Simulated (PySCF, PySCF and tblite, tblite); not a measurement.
**C6H12Si: conformers and averaged spectra**

Which conformers does C6H12Si (`[SiH3][C@@H]1C=CCCC1`) populate, and what do their averaged NMR parameters look like?

Programs: PySCF 2.14.0 with density-fitted response routines of our own, and tblite 0.8.0. All values are computed, except where a source is named. Atoms count from 0 throughout.

## Step 1: The starting structure

19 atoms, charge 0, multiplicity 1; geometry from: MMFF94s geometry.

Bonds of the start (Å): C1–C2 1.50, C1–C6 1.55, C1–H10 1.09, C2–C3 1.35, C2–H11 1.09, C3–C4 1.51, C3–H12 1.08, C4–C5 1.52, C4–H13 1.09, C4–H14 1.10, C5–C6 1.53, C5–H15 1.10, C5–H16 1.11, C6–H17 1.10, C6–H18 1.09, Si0–C1 1.93, Si0–H7 1.49, Si0–H8 1.49, Si0–H9 1.48.

## Step 2: GFN2-xTB relaxation, conformer 1

The job: settings as JSON, then the geometry in Å.

```
{"job": {"xc": "GFN2-xTB", "basis": "xTB", "kind": "relax"}, "charge": 0, "multiplicity": 1}
Si     2.339100     0.403600     0.557000
C      0.896600     0.011300    -0.663100
C     -0.001400     1.193400    -0.874700
C     -1.305000     1.226500    -0.531200
C     -1.994900     0.080000     0.178000
C     -1.031700    -0.973000     0.709200
C      0.100400    -1.260200    -0.285500
H      3.098400     1.592000     0.075300
H      1.805500     0.684100     1.919300
H      3.249600    -0.757000     0.639400
H      1.398300    -0.204400    -1.610200
H      0.407200     2.062300    -1.381400
H     -1.910500     2.098900    -0.735600
H     -2.593400     0.470200     0.995500
H     -2.690100    -0.375600    -0.538100
H     -1.580000    -1.893200     0.944000
H     -0.601700    -0.624400     1.666300
H      0.753100    -2.052500     0.118700
H     -0.349400    -1.672700    -1.190200
```

The run is started by

```
$ OMP_NUM_THREADS=1 python ens_run.py task.json out
```

One launch serves the whole session.

The log of the run:

```text
step      E/eV     max force
  0    -562.59877    1.414
  1    -562.63043    1.095
  2    -562.64918    0.289
  3    -562.66123    0.325
  4    -562.67097    0.317
  5    -562.67533    0.192
  6    -562.67820    0.114
  7    -562.68017    0.135
  8    -562.68228    0.155
  9    -562.68406    0.118
 10    -562.68589    0.103
 11    -562.68791    0.130
 12    -562.69019    0.178
 13    -562.69246    0.193
 14    -562.69451    0.138
 15    -562.69630    0.090
 16    -562.69787    0.101
 17    -562.69920    0.097
 18    -562.70027    0.084
 19    -562.70115    0.072
 20    -562.70193    0.074
 21    -562.70264    0.057
 22    -562.70327    0.065
 23    -562.70384    0.057
 24    -562.70434    0.048
 25    -562.70476    0.044
 26    -562.70513    0.044
 27    -562.70543    0.041
 28    -562.70565    0.030
 29    -562.70565    0.030
 30    -562.70573    0.023
 31    -562.70582    0.022
 32    -562.70586    0.019
 33    -562.70595    0.027
 34    -562.70599    0.025
 35    -562.70604    0.021
 36    -562.70609    0.017
 37    -562.70614    0.021
 38    -562.70619    0.021
 39    -562.70624    0.019
 40    -562.70630    0.018
 41    -562.70634    0.017
 42    -562.70639    0.026
 43    -562.70645    0.028
 44    -562.70651    0.020
 45    -562.70659    0.024
 46    -562.70668    0.025
 47    -562.70678    0.038
 48    -562.70688    0.039
 49    -562.70697    0.025
 50    -562.70707    0.023
 51    -562.70716    0.030
 52    -562.70727    0.036
 53    -562.70738    0.032
 54    -562.70747    0.020
 55    -562.70755    0.023
 56    -562.70763    0.024
 57    -562.70771    0.026
 58    -562.70778    0.017
 59    -562.70784    0.014
 60    -562.70788    0.018
 61    -562.70792    0.019
 62    -562.70796    0.014
 63    -562.70799    0.012
 64    -562.70802    0.011
 65    -562.70804    0.011
 66    -562.70807    0.012
 67    -562.70810    0.012
 68    -562.70813    0.013
 69    -562.70816    0.015
 70    -562.70820    0.016
 71    -562.70826    0.017
 72    -562.70831    0.015
 73    -562.70837    0.017
 74    -562.70843    0.017
 75    -562.70848    0.014
 76    -562.70851    0.014
 77    -562.70853    0.009
 78    -562.70855    0.009
 79    -562.70856    0.008
 80    -562.70858    0.010
 81    -562.70859    0.009
 82    -562.70860    0.008
 83    -562.70862    0.009
 84    -562.70864    0.011
 85    -562.70866    0.010
 86    -562.70868    0.012
 87    -562.70870    0.014
 88    -562.70873    0.014
 89    -562.70876    0.010
 90    -562.70878    0.007
 91    -562.70879    0.008
 92    -562.70880    0.008
 93    -562.70881    0.007
 94    -562.70883    0.007
 95    -562.70884    0.008
 96    -562.70886    0.009
 97    -562.70887    0.010
 98    -562.70888    0.011
 99    -562.70890    0.009
100    -562.70891    0.008
101    -562.70892    0.013
102    -562.70893    0.011
103    -562.70895    0.008
104    -562.70897    0.009
105    -562.70898    0.008
106    -562.70899    0.008
107    -562.70900    0.009
108    -562.70902    0.008
109    -562.70904    0.009
110    -562.70905    0.011
111    -562.70907    0.012
112    -562.70908    0.011
113    -562.70910    0.008
114    -562.70910    0.007
115    -562.70911    0.006
116    -562.70912    0.005
117    -562.70912    0.004
118    -562.70913    0.004
```

The energy fell by 0.110 eV, and the atoms moved 0.14 Å (root mean square).

**GFN2-xTB relaxation, conformer 2**

The job: settings as JSON, then the geometry in Å.

```
{"job": {"xc": "GFN2-xTB", "basis": "xTB", "kind": "relax"}, "charge": 0, "multiplicity": 1}
Si     2.590200    -0.388500    -0.412200
C      0.887600     0.072700     0.357700
C      0.097300    -1.148600     0.802400
C     -1.241700    -1.235400     0.632100
C     -2.088000    -0.152900     0.063800
C     -1.361000     1.188800    -0.020600
C      0.069400     1.017100    -0.542800
H      3.361000     0.859100    -0.678000
H      3.362000    -1.243200     0.527800
H      2.378600    -1.120200    -1.684500
H      1.138000     0.613900     1.285100
H      0.612300    -1.974600     1.275600
H     -1.758500    -2.146500     0.969100
H     -2.402100    -0.458900    -0.949200
H     -2.996500    -0.021300     0.662300
H     -1.327000     1.649900     0.990600
H     -1.910600     1.879500    -0.663200
H      0.022200     0.620400    -1.566100
H      0.557000     1.998000    -0.591900
```

The log of the run:

```text
step      E/eV     max force
  0    -562.56699    1.735
  1    -562.60628    1.289
  2    -562.62832    0.417
  3    -562.64033    0.327
  4    -562.65029    0.240
  5    -562.65364    0.131
  6    -562.65712    0.140
  7    -562.65943    0.168
  8    -562.66145    0.106
  9    -562.66270    0.094
 10    -562.66391    0.097
 11    -562.66522    0.096
 12    -562.66656    0.115
 13    -562.66769    0.101
 14    -562.66866    0.063
 15    -562.66962    0.080
 16    -562.67060    0.072
 17    -562.67142    0.073
 18    -562.67198    0.044
 19    -562.67241    0.050
 20    -562.67284    0.051
 21    -562.67326    0.042
 22    -562.67362    0.039
 23    -562.67362    0.039
 24    -562.67377    0.032
 25    -562.67405    0.052
 26    -562.67413    0.037
 27    -562.67426    0.049
 28    -562.67449    0.046
 29    -562.67457    0.027
 30    -562.67470    0.023
 31    -562.67479    0.032
 32    -562.67489    0.032
 33    -562.67498    0.027
 34    -562.67506    0.026
 35    -562.67513    0.025
 36    -562.67520    0.021
 37    -562.67527    0.020
 38    -562.67534    0.024
 39    -562.67541    0.027
 40    -562.67550    0.022
 41    -562.67560    0.029
 42    -562.67571    0.023
 43    -562.67581    0.029
 44    -562.67592    0.032
 45    -562.67606    0.032
 46    -562.67619    0.035
 47    -562.67628    0.021
 48    -562.67633    0.015
 49    -562.67637    0.014
 50    -562.67641    0.017
 51    -562.67645    0.017
 52    -562.67649    0.017
 53    -562.67654    0.019
 54    -562.67661    0.018
 55    -562.67670    0.022
 56    -562.67678    0.018
 57    -562.67685    0.017
 58    -562.67692    0.021
 59    -562.67701    0.024
 60    -562.67712    0.029
 61    -562.67725    0.027
 62    -562.67737    0.026
 63    -562.67747    0.022
 64    -562.67755    0.016
 65    -562.67761    0.016
 66    -562.67768    0.020
 67    -562.67774    0.019
 68    -562.67779    0.015
 69    -562.67782    0.013
 70    -562.67784    0.010
 71    -562.67786    0.010
 72    -562.67787    0.011
 73    -562.67788    0.009
 74    -562.67790    0.008
 75    -562.67791    0.008
 76    -562.67792    0.010
 77    -562.67793    0.009
 78    -562.67794    0.006
 79    -562.67795    0.005
 80    -562.67795    0.005
 81    -562.67796    0.004
 82    -562.67796    0.003
```

Relaxing gained 0.111 eV and moved the atoms by 0.11 Å on average (rms).

## Step 3: Shieldings, conformer 1: PBE0/pcSseg-1

The job: settings as JSON, then the geometry in Å.

```
{"job": {"xc": "PBE0", "basis": "pcSseg-1", "kind": "nmr", "pop": true}, "charge": 0, "multiplicity": 1}
Si     2.222373     0.415334     0.608069
C      0.895276    -0.015462    -0.707117
C     -0.004086     1.158569    -0.902492
C     -1.259191     1.206479    -0.484137
C     -1.944243     0.071837     0.214410
C     -0.941667    -0.965531     0.713702
C      0.083392    -1.266488    -0.372734
H      3.072293     1.480137     0.072120
H      1.609145     0.879637     1.852601
H      3.026483    -0.782287     0.863556
H      1.433246    -0.193161    -1.646458
H      0.434383     2.011931    -1.403121
H     -1.862353     2.087632    -0.658830
H     -2.535703     0.457731     1.049452
H     -2.647787    -0.397175    -0.483350
H     -1.465234    -1.879812     1.003133
H     -0.427233    -0.580503     1.595939
H      0.745579    -2.074523    -0.052757
H     -0.444476    -1.605093    -1.269448
```

The log of the run:

```text
coarse grid: 15584 points
cycle   1  E = -524.7912479441  dE =  7.275e-01  |g| = 4.031e-01  |ddm| = 3.847e+00
cycle   2  E = -524.7734704162  dE =  1.778e-02  |g| = 4.909e-01  |ddm| = 8.706e-01
cycle   3  E = -524.8367118943  dE = -6.324e-02  |g| = 4.262e-02  |ddm| = 5.259e-01
cycle   4  E = -524.8370776190  dE = -3.657e-04  |g| = 1.301e-02  |ddm| = 5.915e-02
cycle   5  E = -524.8371041444  dE = -2.653e-05  |g| = 7.965e-03  |ddm| = 1.913e-02
cycle   6  E = -524.8371199401  dE = -1.580e-05  |g| = 1.584e-03  |ddm| = 8.476e-03
cycle   7  E = -524.8371205440  dE = -6.039e-07  |g| = 3.638e-04  |ddm| = 1.589e-03
final grid: 143640 points
cycle   8  E = -524.8797494837  dE = -3.546e-05  |g| = 7.926e-03  |ddm| = 3.246e-02
cycle   9  E = -524.8797389882  dE =  1.050e-05  |g| = 1.025e-02  |ddm| = 1.719e-02
cycle  10  E = -524.8797661300  dE = -2.714e-05  |g| = 5.521e-04  |ddm| = 1.002e-02
cycle  11  E = -524.8797661809  dE = -5.091e-08  |g| = 2.689e-04  |ddm| = 7.587e-04
cycle  12  E = -524.8797661983  dE = -1.747e-08  |g| = 7.240e-05  |ddm| = 2.970e-04
cycle  13  E = -524.8797661995  dE = -1.188e-09  |g| = 2.577e-05  |ddm| = 8.608e-05
cycle  14  E = -524.8797661997  dE = -1.596e-10  |g| = 2.263e-06  |ddm| = 2.220e-05
converged SCF energy = -524.8797661997

GIAO shielding tensors (ppm)
atom      isotropic    diamagn.    paramagn.     s11        s22        s33       span
  0 Si     415.087     879.769    -464.682    379.993    394.964    470.303     90.310
  1 C      161.268     249.703     -88.435    150.186    164.999    168.618     18.433
  2 C       50.812     255.351    -204.539    -63.058     57.641    157.853    220.911
  3 C       54.573     253.835    -199.262    -56.137     59.462    160.392    216.529
  4 C      157.164     247.417     -90.253    146.694    161.138    163.660     16.966
  5 C      163.284     247.619     -84.335    159.019    164.997    165.837      6.818
  6 C      157.856     246.355     -88.499    153.370    155.314    164.884     11.514
  7 H       27.817      29.172      -1.355     24.509     25.770     33.173      8.664
  8 H       27.858      29.217      -1.359     24.264     27.487     31.824      7.560
  9 H       27.861      29.280      -1.419     24.487     25.654     33.443      8.956
 10 H       29.734      31.187      -1.453     25.643     27.614     35.943     10.300
 11 H       25.641      31.652      -6.010     23.538     25.689     27.697      4.158
 12 H       25.802      30.422      -4.620     23.628     26.232     27.545      3.916
 13 H       29.573      29.379       0.195     25.309     27.440     35.970     10.660
 14 H       29.440      29.365       0.076     25.622     27.038     35.661     10.040
 15 H       29.997      30.114      -0.116     25.067     28.095     36.829     11.762
 16 H       29.988      31.678      -1.690     25.692     29.404     34.868      9.176
 17 H       29.810      31.337      -1.527     25.368     28.471     35.592     10.224
 18 H       29.769      31.104      -1.335     25.294     28.008     36.005     10.711
```

Wall time 83 s (1 thread of Intel Xeon at 2.50GHz, shared host); peak memory 0.84 GiB.

Key values: HOMO -6.73 eV, LUMO 0.39 eV; dipole 0.64 D.

## Step 4: Shieldings, conformer 2: PBE0/pcSseg-1

The job: settings as JSON, then the geometry in Å.

```
{"job": {"xc": "PBE0", "basis": "pcSseg-1", "kind": "nmr", "pop": false}, "charge": 0, "multiplicity": 1}
Si     2.527595    -0.419709    -0.432805
C      0.893885     0.115819     0.405271
C      0.099426    -1.079352     0.826760
C     -1.200854    -1.220671     0.625027
C     -2.053980    -0.166438    -0.011025
C     -1.349592     1.186282     0.026379
C      0.072816     1.033370    -0.502410
H      3.281960     0.778782    -0.805342
H      3.308099    -1.224601     0.508798
H      2.222342    -1.207867    -1.627732
H      1.154907     0.670884     1.317059
H      0.654908    -1.859709     1.331405
H     -1.708323    -2.124969     0.933709
H     -2.267238    -0.447038    -1.048476
H     -3.013593    -0.108998     0.509743
H     -1.315002     1.548120     1.056634
H     -1.901440     1.915926    -0.570358
H      0.026483     0.610006    -1.508900
H      0.557796     2.009414    -0.575716
```

The log of the run:

```text
coarse grid: 15584 points
cycle   1  E = -524.7905762342  dE =  7.202e-01  |g| = 4.042e-01  |ddm| = 3.862e+00
cycle   2  E = -524.7723613631  dE =  1.821e-02  |g| = 4.933e-01  |ddm| = 8.778e-01
cycle   3  E = -524.8363441177  dE = -6.398e-02  |g| = 4.255e-02  |ddm| = 5.321e-01
cycle   4  E = -524.8367041028  dE = -3.600e-04  |g| = 1.398e-02  |ddm| = 5.839e-02
cycle   5  E = -524.8367342791  dE = -3.018e-05  |g| = 8.801e-03  |ddm| = 2.064e-02
cycle   6  E = -524.8367535404  dE = -1.926e-05  |g| = 1.735e-03  |ddm| = 9.136e-03
cycle   7  E = -524.8367542565  dE = -7.161e-07  |g| = 3.347e-04  |ddm| = 1.651e-03
final grid: 143640 points
cycle   8  E = -524.8797749569  dE = -3.961e-05  |g| = 8.130e-03  |ddm| = 3.350e-02
cycle   9  E = -524.8797641871  dE =  1.077e-05  |g| = 1.046e-02  |ddm| = 1.793e-02
cycle  10  E = -524.8797925795  dE = -2.839e-05  |g| = 6.298e-04  |ddm| = 1.033e-02
cycle  11  E = -524.8797926472  dE = -6.768e-08  |g| = 3.077e-04  |ddm| = 8.602e-04
cycle  12  E = -524.8797926703  dE = -2.316e-08  |g| = 7.603e-05  |ddm| = 3.312e-04
cycle  13  E = -524.8797926716  dE = -1.287e-09  |g| = 2.682e-05  |ddm| = 9.203e-05
cycle  14  E = -524.8797926718  dE = -1.764e-10  |g| = 2.845e-06  |ddm| = 2.520e-05
converged SCF energy = -524.8797926718

GIAO shielding tensors (ppm)
atom      isotropic    diamagn.    paramagn.     s11        s22        s33       span
  0 Si     412.359     879.831    -467.472    380.411    387.832    468.834     88.423
  1 C      162.139     250.006     -87.867    149.491    164.976    171.951     22.460
  2 C       51.622     255.813    -204.191    -61.913     60.148    156.631    218.544
  3 C       52.594     253.904    -201.310    -58.198     56.282    159.697    217.896
  4 C      157.597     247.665     -90.069    146.775    160.165    165.850     19.075
  5 C      159.937     246.733     -86.796    151.109    161.428    167.273     16.164
  6 C      157.003     247.901     -90.898    149.172    157.735    164.103     14.931
  7 H       27.862      28.958      -1.097     24.334     26.004     33.247      8.913
  8 H       27.805      29.044      -1.239     24.392     25.674     33.350      8.958
  9 H       28.184      29.078      -0.894     24.884     26.837     32.831      7.948
 10 H       29.790      31.485      -1.695     26.581     27.536     35.252      8.671
 11 H       25.805      32.042      -6.237     23.193     25.663     28.559      5.367
 12 H       25.632      30.618      -4.986     23.340     26.032     27.524      4.184
 13 H       29.537      29.915      -0.378     26.369     26.832     35.411      9.042
 14 H       29.610      28.954       0.657     25.015     27.496     36.321     11.306
 15 H       30.260      30.855      -0.594     26.302     28.330     36.148      9.846
 16 H       29.865      29.747       0.118     25.116     27.926     36.552     11.436
 17 H       30.407      32.379      -1.972     25.599     30.521     35.101      9.502
 18 H       29.800      31.468      -1.668     24.459     29.229     35.711     11.252
```

Run time: 72 s. Hardware: 1 thread of Intel Xeon at 2.50GHz, shared host; peak memory 0.89 GiB.

In short: HOMO -6.86 eV, LUMO 0.44 eV; dipole 0.72 D.

## Step 5: The ensemble: properties at PBE0/pcSseg-1

The job: settings as JSON, then the geometry in Å.

```
{"job": {"study": "conf", "smiles": "[SiH3][C@@H]1C=CCCC1", "search": {"seed": 3610, "n_embed": 60, "ff_keep": 14, "window": 2.5, "nmax": 10, "temps": [100, 298.15, 400, 500, 800], "t_ref": 298.15, "order": 0.0005, "w0": 200.0}, "level": {"nmr": {"xc": "PBE0", "basis": "pcSseg-1"}}, "kind": "conf"}, "charge": 0, "multiplicity": 1}
Si     2.222373     0.415334     0.608069
C      0.895276    -0.015462    -0.707117
C     -0.004086     1.158569    -0.902492
C     -1.259191     1.206479    -0.484137
C     -1.944243     0.071837     0.214410
C     -0.941667    -0.965531     0.713702
C      0.083392    -1.266488    -0.372734
H      3.072293     1.480137     0.072120
H      1.609145     0.879637     1.852601
H      3.026483    -0.782287     0.863556
H      1.433246    -0.193161    -1.646458
H      0.434383     2.011931    -1.403121
H     -1.862353     2.087632    -0.658830
H     -2.535703     0.457731     1.049452
H     -2.647787    -0.397175    -0.483350
H     -1.465234    -1.879812     1.003133
H     -0.427233    -0.580503     1.595939
H      0.745579    -2.074523    -0.052757
H     -0.444476    -1.605093    -1.269448
```

The log of the run:

```text
conformer  sym    E(xTB)   E(DFT)   G(298.15 K)  weight  dipole/D
    1     C1      0.000    0.000    0.000   0.5593    0.645
    2     C1      0.719    0.290    0.141   0.4407    0.724

mean shielding (ppm) by class
class atoms           100 K   298.15 K      400 K      500 K      800 K
  0 Si 0            414.322    413.885    413.813    413.769    413.697
  1 C  1            161.512    161.652    161.674    161.689    161.712
  2 C  2             51.039     51.169      51.19     51.204     51.225
  3 C  3             54.017       53.7     53.649     53.616     53.564
  4 C  4            157.285    157.355    157.366    157.373    157.384
  5 C  5            162.345    161.809    161.721    161.667    161.579
  6 C  6            157.617     157.48    157.458    157.444    157.421
  7 H  7,8,9         27.875     27.892     27.894     27.896     27.899
  8 H  10            29.749     29.758      29.76     29.761     29.762
  9 H  11            25.687     25.713     25.718      25.72     25.725
 10 H  12            25.754     25.727     25.722      25.72     25.715
 11 H  13            29.563     29.557     29.556     29.556     29.555
 12 H  14            29.488     29.515      29.52     29.523     29.527
 13 H  15            30.071     30.113      30.12     30.124     30.131
 14 H  16            29.953     29.934      29.93     29.928     29.925
 15 H  17            29.978     30.073     30.089     30.099     30.114
 16 H  18            29.778     29.783     29.783     29.784     29.785
```

The search (ETKDG and KDG, MMFF94s, GFN2-xTB) embedded 60 structures, kept 2 distinct ones after the force field and 2 after xTB; 2 were carried on (window 2.5 kcal/mol at the search's own energies). Energies: PBE0/pcSseg-1 with D3(BJ).

The conformers at 298 K:

```csv
no.,group,mirror pair,ΔE xTB,ΔE DFT,ΔG,weight (%),μ (D),"A, B, C (GHz)"
1,C1,no,0.00,0.00,0.00,55.9,0.65,"3.61, 1.64, 1.39"
2,C1,no,0.72,0.29,0.14,44.1,0.72,"4.32, 1.44, 1.18"
```

Energies in kcal/mol. ΔG holds xTB vibrations and rotation, symmetry numbers and mirror pairs.

Weights (%) by temperature:

```csv
no.,100 K,298 K,400 K,500 K,800 K
1,71.9,55.9,53.3,51.7,49.0
2,28.1,44.1,46.7,48.3,51.0
```

How the weights hang on the way they are made:

```csv
scheme,1,2,mean μ (D)
DFT free energy,56,44,0.68
"DFT energy, symmetry counted",62,38,0.68
DFT energy alone,62,38,0.68
"xTB energy, symmetry counted",77,23,0.66
xTB free energy,72,28,0.67
lowest conformer only,100,0,0.65
equal weights,50,50,0.68
conformers found from three starts alone,0,100,0.72
```

Shifts against references run at the same level (²⁹Si TMS 349.2, ¹³C TMS 186.9, ¹H TMS 31.72 ppm of shielding), by class of atoms, at 298 K:

```csv
atoms,environment,no. 1,no. 2,average
C2,alkene CH,136.1,135.3,135.8
C3,alkene CH,132.4,134.3,133.2
C4,allylic sp3 CH2,29.8,29.3,29.6
C6,sp3 CH2 in a ring,29.1,29.9,29.4
C1,allylic sp3 CH bonded to Si,25.7,24.8,25.3
C5,sp3 CH2 in a ring,23.6,27.0,25.1
H11,hydrogen on an alkene CH,6.08,5.91,6.00
H12,hydrogen on an alkene CH,5.91,6.08,5.99
"H7, H8, H9",hydrogen on a silicon bonded to C,3.87,3.77,3.82
H14,hydrogen on an allylic sp3 CH2,2.28,2.11,2.20
H13,hydrogen on an allylic sp3 CH2,2.14,2.18,2.16
H10,hydrogen on an allylic sp3 CH bonded to Si,1.98,1.93,1.96
H18,hydrogen on an sp3 CH2 in a ring,1.95,1.92,1.93
H16,hydrogen on an sp3 CH2 in a ring,1.73,1.85,1.78
H17,hydrogen on an sp3 CH2 in a ring,1.91,1.31,1.64
H15,hydrogen on an sp3 CH2 in a ring,1.72,1.46,1.60
Si0,"silicon bonded to C, 3 H",-65.9,-63.2,-64.7
```

Effective distances for nuclear Overhauser effects, ⟨r⁻⁶⟩^(−1/6) over all pairs of two classes (Å): H13···H14 1.76; H17···H18 1.76; H15···H16 1.77; H10···H18 2.39; H11···H12 2.41; H13···H16 2.42; H14···H15 2.42; H10···H11 2.49.

[end of part 1 of 2]
